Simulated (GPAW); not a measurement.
The system is GaF.

```xyz
2
Lattice="0.0000 2.8462 2.8462 2.8462 0.0000 2.8462 2.8462 2.8462 0.0000" Properties=species:S:1:pos:R:3 pbc="T T T"
Ga    1.4231    1.4231    1.4231
F     0.0000    0.0000    0.0000
```

The cell was built by a generator and needn't be a form met in nature.

| Property | Result |
| --- | --- |
| Program | GPAW 26.7.0 |
| Task | relaxation of cell and atoms |
| Functional | revPBE |
| Dispersion | D3(op) |
| Potentials or basis | the program's PAW data sets (release 1.2.1) made for this functional |
| Cutoff | 800 eV |
| Basis | pw |
| k mesh | 8 × 8 × 8 |
| Occupations | fermi-dirac, width 0.05 eV |
| Spin | no spin polarisation |

At the start: pressure 5.7 GPa; volume 23.06 Å³/atom.

Task: How do energy, volume and symmetry change on relaxing?

Result: Over 6 steps the energy falls by 32.5 meV/atom and the volume is 24.43 Å³/atom (+5.9 %); space group F-43m (No. 216, to 0.05 Å).

The path:
```csv
step,energy change (eV),largest force (eV/Å),pressure (GPa),volume (Å³)
1,0.0000,0.0000,5.71,46.12
2,-0.0306,0.0000,4.65,46.93
3,-0.0501,0.0000,-2.71,51.10
4,-0.0648,0.0000,-1.11,49.44
5,-0.0619,0.0000,0.94,48.38
6,-0.0649,0.0000,-0.10,48.86
```

Final structure:
```yaml
crystal:
  lattice:
    - [0.00000, 2.90155, 2.90155]
    - [2.90155, 0.00000, 2.90155]
    - [2.90155, 2.90155, 0.00000]
  atoms:
    - { symbol: Ga, position: [0.25000, 0.25000, 0.25000] }
    - { symbol: F, position: [0.00000, 0.00000, 0.00000] }
```

Caveat: the data sets keep Ga 3d, Li 1s and Be 1s frozen, and some such compounds lay over 1.5 % in volume off other programs; the real-space grid changes only in steps as the cell moves.

Time and hardware: the GPAW run behind this (2 atoms in its input) took 81 s of wall time on one thread of Arm Neoverse V2. The host was shared with other jobs.
